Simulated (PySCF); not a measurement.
# C2H7FOSi2: core binding energies at several levels of theory

How much do the core binding energies of C2H7FOSi2 (`O[Si@H]1C[Si@@H](F)C1`) depend on the level of theory, and what does each level cost?

The runs use PySCF 2.14.0, with density-fitted response routines of our own; the level of theory stands in each step. All values are computed, except where a source is named. Atoms count from 0, in the outputs and in this text.

### 1 The starting structure

13 atoms, charge 0, multiplicity 1; geometry from: GFN2-xTB. The atoms were then displaced at random by about 0.01 Å, so the start is not that level's minimum.

Bonds of the start (Å): O0–Si1 1.62, Si1–C2 1.93, C2–Si3 1.93, Si3–F4 1.65, Si3–C5 1.88, C5–Si1 1.92, O0–H6 0.95, Si1–H7 1.47, C2–H8 1.09, C2–H9 1.07, Si3–H10 1.44, C5–H11 1.09, C5–H12 1.08.

### 2 Relaxing the molecule at PBE0-D3(BJ)/def2-SVP

The job: settings as JSON, then the geometry in Å.

```
{"job": {"xc": "PBE0", "basis": "def2-SVP", "d3": "d3bj", "grid": 1, "shake": 0.01, "kind": "geom"}, "charge": 0, "multiplicity": 1}
O     -0.794850    -1.409550    -1.743510
Si     0.128750    -0.173140    -1.235050
C     -0.784110     1.135510    -0.149900
Si     0.097340     0.446320     1.426220
F     -0.983210    -0.546010     2.180770
C      1.200610    -0.589340     0.306650
H     -1.373730    -1.851300    -1.138360
H      0.794860     0.247420    -2.473280
H     -0.476080     2.165400    -0.344620
H     -1.853150     1.110130    -0.146980
H      0.565070     1.290620     2.498490
H      2.222460    -0.204950     0.258860
H      1.261840    -1.637990     0.550400
```

Launch:

```sh
> OMP_NUM_THREADS=1 python probes_run.py task.json out
```

This one command runs all jobs of the session in turn.

Output:

```text
step   0  E = -833.70258938  max force = 0.031873
step   1  E = -833.71026560  max force = 0.005621
step   2  E = -833.71089186  max force = 0.001567
step   3  E = -833.71096305  max force = 0.000851
step   4  E = -833.71101157  max force = 0.000657
step   5  E = -833.71103214  max force = 0.000559
step   6  E = -833.71105555  max force = 0.000679
step   7  E = -833.71107459  max force = 0.000805
step   8  E = -833.71110705  max force = 0.001179
step   9  E = -833.71116165  max force = 0.001138
step  10  E = -833.71124360  max force = 0.001958
step  11  E = -833.71129249  max force = 0.001971
step  12  E = -833.71138390  max force = 0.001478
step  13  E = -833.71140988  max force = 0.000809
step  14  E = -833.71144325  max force = 0.000694
step  15  E = -833.71145850  max force = 0.001007
step  16  E = -833.71147130  max force = 0.000866
step  17  E = -833.71147695  max force = 0.000419
optimisation converged
```

It took 1.9 min on 1 thread of Arm Neoverse V1, shared host; peak memory 0.52 GiB.

Step by step:

```
step  energy from step 0 (eV)  largest force component (eV/Å)
   0                   0.0000                          1.6390
   1                  -0.2089                          0.2890
   2                  -0.2259                          0.0806
   3                  -0.2279                          0.0438
   4                  -0.2292                          0.0338
   5                  -0.2297                          0.0287
   6                  -0.2304                          0.0349
   7                  -0.2309                          0.0414
   8                  -0.2318                          0.0606
   9                  -0.2333                          0.0585
  10                  -0.2355                          0.1007
  11                  -0.2368                          0.1014
  12                  -0.2393                          0.0760
  13                  -0.2400                          0.0416
  14                  -0.2409                          0.0357
  15                  -0.2413                          0.0518
  16                  -0.2417                          0.0445
  17                  -0.2418                          0.0215
```

Close pairs (by a distance rule), those that changed most:

```csv
bond,before (Å),after (Å),change (Å)
C2–Si3,1.933,1.879,-0.054
Si3–H10,1.443,1.490,+0.048
O0–Si1,1.625,1.664,+0.039
C2–H9,1.069,1.100,+0.030
Si1–C2,1.930,1.906,-0.024
C5–H12,1.078,1.099,+0.021
Si1–H7,1.468,1.488,+0.020
Si1–C5,1.923,1.906,-0.018
```

The end geometry stands in the next job.

```csv
at the end point,value
point group (found at 0.08 Å tolerance),Cs
"rotational constants (GHz, main isotopes)","3.551, 1.848, 1.692"
dipole moment (D),1.53
```

### 3 X-ray photoelectron lines: SCAN, X2C

The job: settings as JSON, then the geometry in Å.

```
{"job": {"kind": "xps"}, "charge": 0, "multiplicity": 1}
O     -1.172427    -1.501044    -1.316073
Si    -0.023578    -0.307233    -1.165816
C     -0.645919     1.223558    -0.216011
Si     0.138591     0.450929     1.306679
F     -0.975891    -0.503792     2.032565
C      1.232798    -0.632302     0.229512
H     -1.629493    -1.757177    -0.508286
H      0.512441    -0.095997    -2.537593
H     -0.086370     2.122977    -0.530569
H     -1.719361     1.461507    -0.218782
H      0.734548     1.309767     2.368858
H      2.188198    -0.122641     0.008295
H      1.451985    -1.664892     0.537058
```

With the program's defaults for keys left out, this is: delta-SCF UKS SCAN, pcX-2 on the ionised atom, pcseg-1 elsewhere, spin-free X2C.

Output:

```text
ground state, core basis on atom 0 (O), 158 functions
  cycle   1  E = -835.52067663  |g| = 1.06e+00
  cycle   2  E = -835.05451869  |g| = 1.87e+00
  cycle   3  E = -835.72282247  |g| = 2.74e-01
  cycle   4  E = -835.73877841  |g| = 7.46e-02
  cycle   5  E = -835.74021233  |g| = 1.43e-02
  cycle   6  E = -835.74025780  |g| = 5.67e-03
  cycle   7  E = -835.74026437  |g| = 2.71e-03
  cycle   8  E = -835.74026534  |g| = 8.95e-04
  cycle   9  E = -835.74026697  |g| = 1.15e-04
  E(ground) = -835.80377774 Eh
hole in O 1s of atom 0
  cycle   1  E = -815.13452339  |g| = 2.22e+00
  cycle   2  E = -813.89986218  |g| = 2.43e+00
  cycle   3  E = -815.81028727  |g| = 5.35e-01
  cycle   4  E = -815.91189364  |g| = 2.54e-01
  cycle   5  E = -815.94592191  |g| = 9.55e-02
  cycle   6  E = -815.95067032  |g| = 2.61e-02
  cycle   7  E = -815.95093722  |g| = 1.12e-02
  cycle   8  E = -815.95097304  |g| = 4.75e-03
  cycle   9  E = -815.95098236  |g| = 9.00e-04
  cycle  10  E = -815.95098254  |g| = 3.93e-04
  E(ion) = -816.01569056 Eh   <S^2> = 0.7615   hole on atom = 1.000   binding energy = 538.461 eV
ground state, core basis on atom 1 (Si), 169 functions
  cycle   1  E = -835.81072162  |g| = 2.96e-01
  cycle   2  E = -835.80894046  |g| = 1.27e-01
  cycle   3  E = -835.80715218  |g| = 1.55e-01
  cycle   4  E = -835.81169150  |g| = 1.46e-02
  cycle   5  E = -835.81172466  |g| = 2.64e-03
  cycle   6  E = -835.81172639  |g| = 7.10e-04
  cycle   7  E = -835.81172475  |g| = 2.65e-04
  E(ground) = -835.83659300 Eh
hole in Si 1s of atom 1
  cycle   1  E = -766.86418309  |g| = 4.35e+00
  cycle   2  E = -766.85906958  |g| = 2.21e+00
  cycle   3  E = -767.45878631  |g| = 9.03e-01
  cycle   4  E = -767.87188262  |g| = 3.48e-01
  cycle   5  E = -767.90727422  |g| = 1.81e-01
  cycle   6  E = -767.92111218  |g| = 3.68e-02
  cycle   7  E = -767.92155441  |g| = 1.86e-02
  cycle   8  E = -767.92174767  |g| = 4.38e-03
  cycle   9  E = -767.92175564  |g| = 2.39e-03
  cycle  10  E = -767.92175702  |g| = 4.16e-04
  E(ion) = -767.95484816 Eh   <S^2> = 0.7522   hole on atom = 1.000   binding energy = 1847.156 eV
hole in Si 2p of atom 1
  cycle   1  E = -831.52640949  |g| = 1.24e+00
  cycle   2  E = -831.30227452  |g| = 1.21e+00
  cycle   3  E = -831.79013842  |g| = 3.39e-01
  cycle   4  E = -831.84490352  |g| = 1.28e-01
  cycle   5  E = -831.84898251  |g| = 6.53e-02
  cycle   6  E = -831.85090380  |g| = 1.44e-02
  cycle   7  E = -831.85100048  |g| = 5.67e-03
  cycle   8  E = -831.85101709  |g| = 1.22e-03
  cycle   9  E = -831.85101858  |g| = 5.77e-04
  cycle  10  E = -831.85101805  |g| = 1.13e-04
  E(ion) = -831.88767146 Eh   <S^2> = 0.7515   hole on atom = 1.003   binding energy = 107.456 eV
  2p3/2 = 107.214 eV   2p1/2 = 107.839 eV
ground state, core basis on atom 2 (C), 158 functions
  cycle   1  E = -835.71018647  |g| = 6.35e-02
  cycle   2  E = -835.71009268  |g| = 3.73e-02
  cycle   3  E = -835.71027670  |g| = 2.71e-02
  cycle   4  E = -835.71042083  |g| = 7.37e-03
  cycle   5  E = -835.71042977  |g| = 8.47e-04
  cycle   6  E = -835.71043144  |g| = 3.66e-04
  E(ground) = -835.77627825 Eh
hole in C 1s of atom 2
  cycle   1  E = -824.47787180  |g| = 1.51e+00
  cycle   2  E = -823.71138224  |g| = 1.87e+00
  cycle   3  E = -824.99746608  |g| = 3.94e-01
  cycle   4  E = -825.03175404  |g| = 2.82e-01
  cycle   5  E = -825.06014186  |g| = 6.29e-02
  cycle   6  E = -825.06135849  |g| = 2.42e-02
  cycle   7  E = -825.06164983  |g| = 7.11e-03
  cycle   8  E = -825.06167830  |g| = 2.37e-03
  cycle   9  E = -825.06168114  |g| = 1.22e-03
  cycle  10  E = -825.06168160  |g| = 7.01e-04
  cycle  11  E = -825.06168171  |g| = 1.47e-04
  E(ion) = -825.12614876 Eh   <S^2> = 0.7684   hole on atom = 1.000   binding energy = 289.805 eV
ground state, core basis on atom 3 (Si), 169 functions
  cycle   1  E = -835.81225405  |g| = 2.89e-01
  cycle   2  E = -835.81231649  |g| = 4.53e-02
  cycle   3  E = -835.81222521  |g| = 4.25e-02
  cycle   4  E = -835.81251973  |g| = 1.39e-02
  cycle   5  E = -835.81255398  |g| = 1.98e-03
  cycle   6  E = -835.81255684  |g| = 2.98e-04
  E(ground) = -835.83672464 Eh
hole in Si 1s of atom 3
  cycle   1  E = -766.84926044  |g| = 4.35e+00
  cycle   2  E = -764.60789800  |g| = 2.75e+00
  cycle   3  E = -762.25937627  |g| = 2.69e+00
  cycle   4  E = -767.76327961  |g| = 5.42e-01
  cycle   5  E = -767.83135343  |g| = 4.28e-01
  cycle   6  E = -767.89549768  |g| = 1.37e-01
  cycle   7  E = -767.90360731  |g| = 5.42e-02
  cycle   8  E = -767.90466299  |g| = 1.99e-02
  cycle   9  E = -767.90487884  |g| = 8.29e-03
  cycle  10  E = -767.90491266  |g| = 1.51e-03
  cycle  11  E = -767.90491322  |g| = 6.39e-04
  cycle  12  E = -767.90491449  |g| = 1.60e-04
  E(ion) = -767.93787958 Eh   <S^2> = 0.7524   hole on atom = 1.000   binding energy = 1847.622 eV
hole in Si 2p of atom 3
  cycle   1  E = -831.51066510  |g| = 1.24e+00
  cycle   2  E = -831.23316732  |g| = 1.25e+00
  cycle   3  E = -831.75617780  |g| = 3.95e-01
  cycle   4  E = -831.82698416  |g| = 1.42e-01
  cycle   5  E = -831.83152485  |g| = 6.55e-02
  cycle   6  E = -831.83342896  |g| = 1.81e-02
  cycle   7  E = -831.83358671  |g| = 5.76e-03
  cycle   8  E = -831.83360508  |g| = 1.20e-03
  cycle   9  E = -831.83360579  |g| = 6.84e-04
  cycle  10  E = -831.83360631  |g| = 1.67e-04
  E(ion) = -831.86940172 Eh   <S^2> = 0.7513   hole on atom = 1.003   binding energy = 107.956 eV
  2p3/2 = 107.685 eV   2p1/2 = 108.313 eV
ground state, core basis on atom 4 (F), 158 functions
  cycle   1  E = -835.75389882  |g| = 1.25e-01
  cycle   2  E = -835.75316105  |g| = 9.25e-02
  cycle   3  E = -835.75376089  |g| = 6.83e-02
  cycle   4  E = -835.75437000  |g| = 7.46e-03
  cycle   5  E = -835.75438637  |g| = 8.44e-04
  cycle   6  E = -835.75438576  |g| = 4.45e-04
  E(ground) = -835.82216413 Eh
hole in F 1s of atom 4
  cycle   1  E = -809.41559035  |g| = 2.58e+00
  cycle   2  E = -809.36031324  |g| = 2.12e+00
  cycle   3  E = -810.27508819  |g| = 3.14e-01
  cycle   4  E = -810.29145681  |g| = 1.88e-01
  cycle   5  E = -810.31230788  |g| = 3.26e-02
  cycle   6  E = -810.31283108  |g| = 1.29e-02
  cycle   7  E = -810.31291782  |g| = 4.66e-03
  cycle   8  E = -810.31292394  |g| = 2.56e-03
  cycle   9  E = -810.31292616  |g| = 3.99e-04
  E(ion) = -810.38631766 Eh   <S^2> = 0.7566   hole on atom = 1.000   binding energy = 692.145 eV
```

Run time: 50 s. Hardware: 1 thread of Arm Neoverse V1, shared host; peak memory 0.63 GiB.

The holes in one table. −ε is the ground-state orbital energy:

| hole | stands for | environment | ΔSCF (eV; 2p as the shell's mean) | −ε (eV) | ⟨S²⟩ |
| --- | --- | --- | --- | --- | --- |
| O1s on O0 | O0 | oxygen bonded to Si, H | 538.46 | 516.7 | 0.761 |
| Si1s on Si1 | Si1 |  | 1847.16 | 1794.0 | 0.752 |
| Si2p on Si1 | Si1 |  | 107.42 | 96.7 | 0.751 |
| C1s on C2 | C2, C5 | sp3 CH2 bonded to 2 Si | 289.80 | 273.3 | 0.768 |
| Si1s on Si3 | Si3 |  | 1847.62 | 1794.4 | 0.752 |
| Si2p on Si3 | Si3 |  | 107.89 | 97.1 | 0.751 |
| F1s on F4 | F4 | fluorine bonded to Si | 692.14 | 666.3 | 0.757 |

Each hole run stands for the others of its class of like atoms.

With the spin-orbit splitting: Si1 2p3/2 107.21, 2p1/2 107.84 eV; Si3 2p3/2 107.68, 2p1/2 108.31 eV. The table gives each 2p level as the mean over the whole 2p shell (two parts 2p3/2, one part 2p1/2), which differs a little from the single hole in the log.

### 4 Core-electron binding energies: B3LYP, X2C

Same as in step 3 but for these lines:

```diff
@@ -1,2 +1,2 @@
-{"job": {"kind": "xps"}, "charge": 0, "multiplicity": 1}
+{"job": {"kind": "xps", "xc": "B3LYP"}, "charge": 0, "multiplicity": 1}
 O     -1.172427    -1.501044    -1.316073
```

With the program's defaults for keys left out, this is: delta-SCF UKS B3LYP, pcX-2 on the ionised atom, pcseg-1 elsewhere, spin-free X2C.

Output:

```text
ground state, core basis on atom 0 (O), 158 functions
  cycle   1  E = -835.68615387  |g| = 1.00e+00
  cycle   2  E = -835.37850493  |g| = 1.63e+00
  cycle   3  E = -835.86803035  |g| = 1.81e-01
  cycle   4  E = -835.87447634  |g| = 6.18e-02
  cycle   5  E = -835.87540545  |g| = 8.84e-03
  cycle   6  E = -835.87542409  |g| = 3.02e-03
  cycle   7  E = -835.87542348  |g| = 1.21e-03
  cycle   8  E = -835.87542388  |g| = 2.74e-04
  E(ground) = -835.87542775 Eh
hole in O 1s of atom 0
  cycle   1  E = -815.28486854  |g| = 2.23e+00
  cycle   2  E = -814.97994269  |g| = 2.12e+00
  cycle   3  E = -816.06350489  |g| = 3.10e-01
  cycle   4  E = -816.08600676  |g| = 1.25e-01
  cycle   5  E = -816.09418133  |g| = 2.82e-02
  cycle   6  E = -816.09456396  |g| = 7.69e-03
  cycle   7  E = -816.09458399  |g| = 2.89e-03
  cycle   8  E = -816.09458748  |g| = 8.70e-04
  cycle   9  E = -816.09458790  |g| = 2.55e-04
  E(ion) = -816.09488447 Eh   <S^2> = 0.7567   hole on atom = 1.000   binding energy = 538.256 eV
ground state, core basis on atom 1 (Si), 169 functions
  cycle   1  E = -835.92007089  |g| = 1.71e-01
  cycle   2  E = -835.91981268  |g| = 7.12e-02
  cycle   3  E = -835.91982063  |g| = 6.48e-02
  cycle   4  E = -835.92057273  |g| = 1.17e-02
  cycle   5  E = -835.92059382  |g| = 1.32e-03
  cycle   6  E = -835.92059586  |g| = 2.01e-04
  E(ground) = -835.92066598 Eh
hole in Si 1s of atom 1
  cycle   1  E = -767.01069923  |g| = 4.39e+00
  cycle   2  E = -767.21881367  |g| = 2.09e+00
  cycle   3  E = -767.79660743  |g| = 7.52e-01
  cycle   4  E = -768.04867339  |g| = 3.03e-01
  cycle   5  E = -768.08032440  |g| = 1.27e-01
  cycle   6  E = -768.08708391  |g| = 1.80e-02
  cycle   7  E = -768.08720037  |g| = 9.42e-03
  cycle   8  E = -768.08724629  |g| = 9.92e-04
  cycle   9  E = -768.08724693  |g| = 6.43e-04
  cycle  10  E = -768.08724637  |g| = 1.07e-04
  E(ion) = -768.08738386 Eh   <S^2> = 0.7518   hole on atom = 1.000   binding energy = 1845.838 eV
hole in Si 2p of atom 1
  cycle   1  E = -831.64253800  |g| = 1.24e+00
  cycle   2  E = -831.55726352  |g| = 1.09e+00
  cycle   3  E = -831.93763438  |g| = 2.60e-01
  cycle   4  E = -831.96744465  |g| = 1.02e-01
  cycle   5  E = -831.97040336  |g| = 4.33e-02
  cycle   6  E = -831.97124466  |g| = 8.23e-03
  cycle   7  E = -831.97128054  |g| = 1.09e-03
  cycle   8  E = -831.97128175  |g| = 4.77e-04
  E(ion) = -831.97141050 Eh   <S^2> = 0.7517   hole on atom = 1.002   binding energy = 107.465 eV
  2p3/2 = 107.230 eV   2p1/2 = 107.849 eV
ground state, core basis on atom 2 (C), 158 functions
  cycle   1  E = -835.84605443  |g| = 4.65e-02
  cycle   2  E = -835.84598650  |g| = 3.03e-02
  cycle   3  E = -835.84611864  |g| = 2.02e-02
  cycle   4  E = -835.84620173  |g| = 4.09e-03
  cycle   5  E = -835.84620406  |g| = 5.28e-04
  cycle   6  E = -835.84620583  |g| = 1.75e-04
  E(ground) = -835.84589007 Eh
hole in C 1s of atom 2
  cycle   1  E = -824.61939233  |g| = 1.52e+00
  cycle   2  E = -824.01338920  |g| = 1.80e+00
  cycle   3  E = -825.15702772  |g| = 3.04e-01
  cycle   4  E = -825.18195335  |g| = 1.87e-01
  cycle   5  E = -825.19455102  |g| = 3.57e-02
  cycle   6  E = -825.19498908  |g| = 1.25e-02
  cycle   7  E = -825.19506647  |g| = 2.28e-03
  cycle   8  E = -825.19507071  |g| = 1.04e-03
  cycle   9  E = -825.19507132  |g| = 6.68e-04
  cycle  10  E = -825.19507198  |g| = 2.08e-04
  E(ion) = -825.19474005 Eh   <S^2> = 0.7602   hole on atom = 1.000   binding energy = 289.833 eV
ground state, core basis on atom 3 (Si), 169 functions
  cycle   1  E = -835.92080882  |g| = 1.68e-01
  cycle   2  E = -835.92094519  |g| = 4.53e-02
  cycle   3  E = -835.92105630  |g| = 2.67e-02
  cycle   4  E = -835.92118185  |g| = 6.97e-03
  cycle   5  E = -835.92119162  |g| = 1.11e-03
  cycle   6  E = -835.92119239  |g| = 1.79e-04
  E(ground) = -835.92074173 Eh
hole in Si 1s of atom 3
  cycle   1  E = -766.99766097  |g| = 4.39e+00
  cycle   2  E = -767.17509824  |g| = 2.11e+00
  cycle   3  E = -767.75326926  |g| = 8.03e-01
  cycle   4  E = -768.03126511  |g| = 3.29e-01
  cycle   5  E = -768.06436747  |g| = 1.22e-01
  cycle   6  E = -768.07048357  |g| = 2.05e-02
  cycle   7  E = -768.07064502  |g| = 9.60e-03
  cycle   8  E = -768.07069346  |g| = 1.23e-03
  cycle   9  E = -768.07069489  |g| = 7.42e-04
  cycle  10  E = -768.07069523  |g| = 1.26e-04
  E(ion) = -768.07023668 Eh   <S^2> = 0.7517   hole on atom = 1.000   binding energy = 1846.306 eV
hole in Si 2p of atom 3
  cycle   1  E = -831.62887801  |g| = 1.23e+00
  cycle   2  E = -831.53180024  |g| = 1.10e+00
  cycle   3  E = -831.91389080  |g| = 2.96e-01
  cycle   4  E = -831.95048859  |g| = 1.04e-01
  cycle   5  E = -831.95327022  |g| = 3.99e-02
  cycle   6  E = -831.95398315  |g| = 9.12e-03
  cycle   7  E = -831.95402630  |g| = 1.27e-03
  cycle   8  E = -831.95402783  |g| = 5.96e-04
  cycle   9  E = -831.95402845  |g| = 2.98e-04
  E(ion) = -831.95356130 Eh   <S^2> = 0.7516   hole on atom = 1.002   binding energy = 107.952 eV
  2p3/2 = 107.679 eV   2p1/2 = 108.302 eV
ground state, core basis on atom 4 (F), 158 functions
  cycle   1  E = -835.89659418  |g| = 8.50e-02
  cycle   2  E = -835.89642275  |g| = 5.17e-02
  cycle   3  E = -835.89660972  |g| = 3.93e-02
  cycle   4  E = -835.89682167  |g| = 4.25e-03
  cycle   5  E = -835.89682444  |g| = 3.89e-04
  E(ground) = -835.89596907 Eh
hole in F 1s of atom 4
  cycle   1  E = -809.56779410  |g| = 2.60e+00
  cycle   2  E = -809.61909716  |g| = 2.08e+00
  cycle   3  E = -810.45349734  |g| = 2.53e-01
  cycle   4  E = -810.46414067  |g| = 1.23e-01
  cycle   5  E = -810.47259762  |g| = 1.65e-02
  cycle   6  E = -810.47272257  |g| = 6.36e-03
  cycle   7  E = -810.47274092  |g| = 2.27e-03
  cycle   8  E = -810.47274442  |g| = 5.48e-04
  cycle   9  E = -810.47274379  |g| = 1.27e-04
  E(ion) = -810.47170087 Eh   <S^2> = 0.7545   hole on atom = 1.000   binding energy = 691.830 eV
```

It took 60 s on 1 thread of Arm Neoverse V1, shared host; peak memory 0.68 GiB.

The holes in one table. −ε is the ground-state orbital energy:

```csv
hole,stands for,environment,ΔSCF (eV; 2p as the shell's mean),−ε (eV),⟨S²⟩
O1s on O0,O0,"oxygen bonded to Si, H",538.26,520.9,0.757
Si1s on Si1,Si1,,1845.84,1803.5,0.752
Si2p on Si1,Si1,,107.44,99.3,0.752
C1s on C2,"C2, C5",sp3 CH2 bonded to 2 Si,289.83,276.6,0.760
Si1s on Si3,Si3,,1846.31,1803.9,0.752
Si2p on Si3,Si3,,107.89,99.6,0.752
F1s on F4,F4,fluorine bonded to Si,691.83,671.8,0.754
```

Each hole run stands for the others of its class of like atoms.

With the spin-orbit splitting: Si1 2p3/2 107.23, 2p1/2 107.85 eV; Si3 2p3/2 107.68, 2p1/2 108.30 eV. The table gives each 2p level as the mean over the whole 2p shell (two parts 2p3/2, one part 2p1/2), which differs a little from the single hole in the log.

(Continued in part 2 of 4.)
